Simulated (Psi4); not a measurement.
# SnH2O2 (SMILES [OH][Sn][OH]): HF/def2-SVP (core potential, sweep point 2)

Aim: the vertical ionisation energy of SnH2O2 at HF/def2-SVP (core potential, sweep point 2), from 2 runs. 

Program for the calculation: Psi4 1.11.

**1. The system as given**

SnH2O2: 5 atoms, total charge 0, spin state singlet. As SMILES, `[OH][Sn][OH]`. Geometry: relaxed at PBE0-D4/def2-TZVP. This is one conformer, not always the lowest.

Bond lengths: O1–Sn2 1.987 Å, Sn2–O3 1.966 Å, O1–H4 0.960 Å, O3–H5 0.964 Å. Angles: O1–Sn2–O3 91.9°, Sn2–O1–H4 116.9°, Sn2–O3–H5 111.9°.

**2. A single-point energy at HF/def2-SVP (core potential, sweep point 2)**

h2o2sn.inp reads:

```
memory 1.6 GB

molecule {
  0 1
  O     -0.984300     0.177800    -0.613800
  Sn    -0.153700    -0.943900     0.800900
  O      1.561800     0.002900     0.636100
  H     -1.901200    -0.005600    -0.831400
  H      1.527200     0.695100    -0.033300
  units angstrom
  symmetry c1
}

set reference rhf
set puream true
set scf_type pk

E, wfn = energy('scf/def2-SVP', return_wfn=True)
print_variables()
```

The run is started by

```
$ psi4 h2o2sn.inp h2o2sn.out -n 1
```

h2o2sn.out:

```text
[...]
    !!!  WARNING: ECP capability is in beta. Please check occupations closely.  !!!
[...]
  Running in c1 symmetry.
[...]
  Nuclear repulsion =  127.037901285481269
[...]
  Multiplicity = 1
[...]
  Nalpha       = 20
  Nbeta        = 20
[...]
    Number of basis functions: 64
[...]
   @RHF iter   1:  -363.93116659630510   -2.25888e+00   1.11834e-02 DIIS/ADIIS
[...]
   @RHF iter   9:  -364.15155604902850   -1.48491e-08   4.07387e-07 DIIS
[...]
    Orbital Energies [Eh]
    ---------------------
    Doubly Occupied:
       1A    -20.522968     2A    -20.518343     3A     -5.874836
       4A     -4.067625     5A     -4.062054     6A     -4.057777
       7A     -1.355475     8A     -1.347097     9A     -1.332956
      10A     -1.327970    11A     -1.321809    12A     -1.255393
      13A     -1.220949    14A     -0.674060    15A     -0.629327
      16A     -0.536136    17A     -0.486145    18A     -0.482717
      19A     -0.459317    20A     -0.362322
[...]
  @RHF Final Energy:  -364.15155604902850
   => Energetics <=
    Nuclear Repulsion Energy =            127.0379012854812686
    One-Electron Energy =                -838.5883209753415031
    Two-Electron Energy =                 347.3988636408317916
    Total Energy =                       -364.1515560490284997
[...]
 Multipole Moments:
 ------------------------------------------------------------------------------------
     Multipole            Electronic (a.u.)      Nuclear  (a.u.)        Total (a.u.)
 ------------------------------------------------------------------------------------
 L = 1.  Multiply by 2.5417464519 to convert [e a0] to [Debye]
 Dipole X            :         -7.2910191            6.3334203           -0.9575988
 Dipole Y            :        -19.1436292           18.6165279           -0.5271013
 Dipole Z            :         15.0011540          -14.9107793            0.0903747
 Magnitude           :                                                    1.0968130
[...]
```

Wall time 2.3 s (1 thread of Intel Xeon at 2.60GHz (Ice Lake), shared host); peak memory 0.22 GiB.

**3. The doublet cation at the same level**

calc.dat reads:

```
memory 1.6 GB

molecule {
  1 2
  O     -0.984300     0.177800    -0.613800
  Sn    -0.153700    -0.943900     0.800900
  O      1.561800     0.002900     0.636100
  H     -1.901200    -0.005600    -0.831400
  H      1.527200     0.695100    -0.033300
  symmetry c1
}

set reference uhf
set puream true
set scf_type pk
set maxiter 100

energy('scf/def2-SVP')
```

The run is started by

```
$ psi4 calc.dat calc.out -n 1
```

calc.out:

```text
[...]
    !!!  WARNING: ECP capability is in beta. Please check occupations closely.  !!!
[...]
  Running in c1 symmetry.
[...]
  Nuclear repulsion =  127.037901285481269
[...]
  Multiplicity = 2
[...]
  Nalpha       = 20
  Nbeta        = 19
[...]
    Number of basis functions: 64
[...]
   @UHF iter   1:  -363.56821517413397   -1.89593e+00   1.07601e-02 DIIS/ADIIS
[...]
   @UHF iter  19:  -363.82349264125372   -1.15801e-08   6.48318e-07 DIIS
[...]
   @S^2 Observed:                8.350105676E-01
[...]
    Orbital Energies [Eh]
    ---------------------
    Alpha Occupied:
       1A    -20.876758     2A    -20.744131     3A     -6.156561
       4A     -4.347503     5A     -4.345869     6A     -4.337984
       7A     -1.660863     8A     -1.620712     9A     -1.613940
      10A     -1.607097    11A     -1.604592    12A     -1.578742
      13A     -1.460346    14A     -0.981315    15A     -0.905258
      16A     -0.859440    17A     -0.814058    18A     -0.731614
      19A     -0.682417    20A     -0.649768
    Alpha Virtual:
      21A     -0.198940    22A     -0.129158    23A     -0.068780
      24A      0.010378    25A      0.069070    26A      0.093050
[...]
  @UHF Final Energy:  -363.82349264125372
   => Energetics <=
    Nuclear Repulsion Energy =            127.0379012854812686
    One-Electron Energy =                -827.7068658571467950
    Two-Electron Energy =                 336.8454719304118612
    Total Energy =                       -363.8234926412537220
  UHF NO Occupations:
  HONO-2 :   18  A 1.9992096
  HONO-1 :   19  A 1.9588880
  HONO-0 :   20  A 1.0000000
  LUNO+0 :   21  A 0.0411120
  LUNO+1 :   22  A 0.0007904
[...]
 Multipole Moments:
 ------------------------------------------------------------------------------------
     Multipole            Electronic (a.u.)      Nuclear  (a.u.)        Total (a.u.)
 ------------------------------------------------------------------------------------
 L = 1.  Multiply by 2.5417464519 to convert [e a0] to [Debye]
 Dipole X            :         -7.8944440            6.3334203           -1.5610237
 Dipole Y            :        -19.0405214           18.6165279           -0.4239935
 Dipole Z            :         14.6465666          -14.9107793           -0.2642127
 Magnitude           :                                                    1.6390161
[...]
```

Wall time 2.7 s (1 thread of Intel Xeon at 2.60GHz (Ice Lake), shared host); peak memory 0.22 GiB.

**4. Summary of results**

Level: HF/def2-SVP (core potential, sweep point 2).

| quantity | value |
| --- | --- |
| singlet SnH2O2: total energy | -364.15156 Eh |
| singlet SnH2O2: dipole moment | 2.79 D |
| singlet SnH2O2: HOMO energy | -9.86 eV |
| singlet SnH2O2: LUMO energy | 0.88 eV |
| singlet SnH2O2: HOMO–LUMO gap | 10.74 eV |
| doublet cation: total energy | -363.82349 Eh |
| doublet cation: HOMO energy (highest over α and β) | -17.55 eV |
| doublet cation: LUMO energy (lowest over α and β) | -7.65 eV |
| doublet cation: ⟨S²⟩ | 0.835 |
| vertical ionisation energy (to the doublet cation) | 8.927 eV |

In words: The vertical ionisation energy comes to 8.93 eV (206 kcal/mol). −ε(HOMO) before ionisation, 9.86 eV, is 0.93 eV above this ionisation energy.
